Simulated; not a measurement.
# MgTe6Pd (element-swapped structure): how the settings move a single-point run

Aim: see which settings change the result for MgTe6Pd (element-swapped structure), by how much, and at what cost.

Program: an electronic-structure code. Level of theory: reference: DFT PBE, plane waves, PAW, scalar-relativistic, no spin polarisation. These are calculated values, not measurements.

## 1. The structure to begin with

The structure is trigonal, space group R-3 (No. 148). Conventional cell: a = 6.620 Å, b = 6.620 Å, c = 17.921 Å, α = 90.00°, β = 90.00°, γ = 120.00°. Around Te (site symmetry 1) lie 1 Pd at 2.46 Å and 1 Mg at 2.75 Å. Mg (site symmetry -3) has 6 Te at 2.75 Å as nearest neighbours. Pd (site symmetry -3) is surrounded by 6 Te at 2.46 Å.

Structure file:

```
Te Mg Pd
1.0
     3.31025    5.73352    0.00000
    -3.31025    5.73352    0.00000
     0.00000   -3.82235    5.97352
Te Mg Pd
6 1 1
Direct
  0.24400 0.62400 0.77500
  0.90700 0.24400 0.77500
  0.62400 0.90700 0.77500
  0.75600 0.37600 0.22500
  0.09300 0.75600 0.22500
  0.37600 0.09300 0.22500
  0.50000 0.50000 0.50000
  0.00000 0.00000 0.00000
```

## 2. Reference

Contents of input.yaml:

```yaml
crystal:
  lattice:
    - [3.310251, 5.733515, 0.0]
    - [-3.310251, 5.733515, 0.0]
    - [0.0, -3.822343, 5.973515]
  atoms:
    - { symbol: Te, position: [0.244, 0.624, 0.775] }
    - { symbol: Te, position: [0.907, 0.244, 0.775] }
    - { symbol: Te, position: [0.624, 0.907, 0.775] }
    - { symbol: Te, position: [0.756, 0.376, 0.225] }
    - { symbol: Te, position: [0.093, 0.756, 0.225] }
    - { symbol: Te, position: [0.376, 0.093, 0.225] }
    - { symbol: Mg, position: [0.5, 0.5, 0.5] }
    - { symbol: Pd, position: [0.0, 0.0, 0.0] }
  symmetry: { tolerance: 0.0003 }
kpoints:
  mp_grid: { grid: [4, 4, 4], shift: [0, 0, 0] }
magnetization:
  spin_polarized: false
scf:
  occupations: { method: fermi_dirac }
hamiltonian:
  pseudopotentials: { kind: paw }
  xc: pbe
basis:
  ecutwfc: 420
output:
  forces: true
  stress: true
  eigenvalues: true
```

The run is started by

```
> dft run input.yaml --threads 1 --pin off --max-ram 2560MiB --backend cpu --events-out ev --progress --plain --runs-dir out
```

Log (excerpt; [...] marks lines left out):

```text
Warning: crystal.lattice misses the space group found at crystal.symmetry.tolerance 3.0e-4 in a digit that the deck types, which is why this is a warning: making the lattice exact moves one of its numbers by a whole unit of that number's last typed decimal, or more. The operation that it [...]
Warning: RAYON_NUM_THREADS=1 ignored (pool sized by the plan → 1); use --threads N
[...]
Pseudopotentials: kind: paw
Pseudopotential: Te, paw, valence charge 16, recommended cutoff 420 eV (normal), Te.paw
Pseudopotential: Mg, paw, valence charge 10, recommended cutoff 420 eV (normal), Mg.paw
Pseudopotential: Pd, paw, valence charge 18, recommended cutoff 420 eV (normal), Pd.paw
Functional definition: PBE
[...]
Crystal: 8 atoms, lattice volume = 226.747 Å³
[...]
SCF converged after 7 iterations
Free energy (F): -50773.901395 eV
[...]
E sigma→0 (E₀):  -50773.781172 eV
Entropy (-TS):   -0.240446 eV (-30.056 meV/atom)
Fermi energy:    9.649992 eV
[...]
--- Forces (eV/Å), atoms counted from 1 ---
  atom   1  Te     2.35276132    -0.79682040    -1.22779509
  atom   2  Te    -0.48631398     2.43596122    -1.22779518
  atom   3  Te    -1.86644734    -1.63914092    -1.22779507
  atom   4  Te    -2.35276132     0.79682040     1.22779509
  atom   5  Te     0.48631398    -2.43596122     1.22779518
  atom   6  Te     1.86644734     1.63914092     1.22779507
  atom   7  Mg    -0.00000000     0.00000000     0.00000000
  atom   8  Pd     0.00000000     0.00000000     0.00000000
[...]
--- Stress (GPa, compression-positive) ---
       11.951380       0.000000      -0.000000
       -0.000000      11.951380      -0.000000
        0.000000      -0.000000       9.269445
  P = ⅓ Tr σ = 11.0574 GPa (110.574 kbar)
--- Band table (eV; the first three rows and the last of 14) ---
[...]
```

Run time: 15 s. Hardware: 1 thread of Arm Neoverse V1, shared host; peak memory 0.55 GiB.

## 3. Changed: mp_grid.grid [3, 3, 3], ecutwfc 44.1 Ry

Edit input.yaml of step 2 so:

```diff
@@ -16,3 +16,3 @@
 kpoints:
-  mp_grid: { grid: [4, 4, 4], shift: [0, 0, 0] }
+  mp_grid: { grid: [3, 3, 3], shift: [0, 0, 0] }
 magnetization:
@@ -25,3 +25,3 @@
 basis:
-  ecutwfc: 420
+  ecutwfc: "44.1 Ry"
 output:
```

The run is started by

```
> dft run input.yaml --threads 1 --pin off --max-ram 2560MiB --backend cpu --events-out ev --progress --plain --runs-dir out
```

Log (excerpt; [...] marks lines left out):

```text
Warning: crystal.lattice misses the space group found at crystal.symmetry.tolerance 3.0e-4 in a digit that the deck types, which is why this is a warning: making the lattice exact moves one of its numbers by a whole unit of that number's last typed decimal, or more. The operation that it [...]
Warning: RAYON_NUM_THREADS=1 ignored (pool sized by the plan → 1); use --threads N
[...]
Pseudopotentials: kind: paw
Pseudopotential: Te, paw, valence charge 16, recommended cutoff 420 eV (normal), Te.paw
Pseudopotential: Mg, paw, valence charge 10, recommended cutoff 420 eV (normal), Mg.paw
[...]
  atom   2  Te    -0.50159154     2.42330542    -1.20255651
  atom   3  Te    -1.84784832    -1.64604378    -1.20255640
  atom   4  Te    -2.34943986     0.77726175     1.20255642
  atom   5  Te     0.50159154    -2.42330542     1.20255651
  atom   6  Te     1.84784832     1.64604378     1.20255640
  atom   7  Mg     0.00000000    -0.00000000     0.00000000
  atom   8  Pd     0.00000000     0.00000000     0.00000000
[...]
--- Stress (GPa, compression-positive) ---
       11.741410      -0.000000       0.000000
        0.000000      11.741410      -0.000000
       -0.000000      -0.000000       9.369927
  P = ⅓ Tr σ = 10.9509 GPa (109.509 kbar)
--- Band table (eV; the first three rows and the last of 6) ---
[...]
```

Run time: 11 s. Hardware: 1 thread of Arm Neoverse V1, shared host; peak memory 0.61 GiB.

Changing the k-point mesh and cutoff moves the energy by -11.1 meV/atom. More than one kind of setting changed, and this run alone doesn't tell their shares apart. Cost: 11 s against 15 s. The variant is not converged in its settings.

## 4. Changing settings: chi_scale 0.3, dispersion d3bjatm, accuracy medium

Edit input.yaml of step 2 so:

```diff
@@ -21,2 +21,3 @@
   occupations: { method: fermi_dirac }
+  initial_density: { chi_scale: 0.3 }
 hamiltonian:
@@ -24,2 +25,3 @@
   xc: pbe
+  dispersion: d3bjatm
 basis:
@@ -30 +32,2 @@
   eigenvalues: true
+accuracy: medium
```

The run is started by

```
> dft run input.yaml --threads 1 --pin off --max-ram 2560MiB --backend cpu --events-out ev --progress --plain --runs-dir out
```

Log (excerpt; [...] marks lines left out):

```text
Warning: crystal.lattice misses the space group found at crystal.symmetry.tolerance 3.0e-4 in a digit that the deck types, which is why this is a warning: making the lattice exact moves one of its numbers by a whole unit of that number's last typed decimal, or more. The operation that it [...]
Warning: RAYON_NUM_THREADS=1 ignored (pool sized by the plan → 1); use --threads N
[...]
Pseudopotentials: kind: paw
Pseudopotential: Te, paw, valence charge 16, recommended cutoff 420 eV (normal), Te.paw
Pseudopotential: Mg, paw, valence charge 10, recommended cutoff 420 eV (normal), Mg.paw
[...]
  atom   2  Te    -0.48217539     2.46519537    -1.24073986
  atom   3  Te    -1.89383415    -1.65017387    -1.24073974
  atom   4  Te    -2.37600954     0.81502160     1.24073976
  atom   5  Te     0.48217539    -2.46519537     1.24073986
  atom   6  Te     1.89383415     1.65017387     1.24073974
  atom   7  Mg    -0.00000000     0.00000000     0.00000000
  atom   8  Pd     0.00000000     0.00000000     0.00000000
[...]
--- Stress (GPa, compression-positive) ---
        9.655903       0.000000      -0.000000
       -0.000000       9.655903      -0.000000
        0.000000      -0.000000       6.978780
  P = ⅓ Tr σ = 8.7635 GPa (87.635 kbar)
--- Band table (eV; the first three rows and the last of 14) ---
[...]
```

Run time: 26 s. Hardware: 1 thread of Arm Neoverse V1, shared host; peak memory 0.54 GiB.

The energy moves by -420.1 meV/atom, nearly all of it the dispersion term itself (-420.1 meV/atom); that offset belongs to the model and is no gain or loss of stability; the pressure goes from 11.1 to 8.8 GPa and the largest force goes from 2.77 to 2.80 eV/Å.

(Continued in part 2 of 3.)
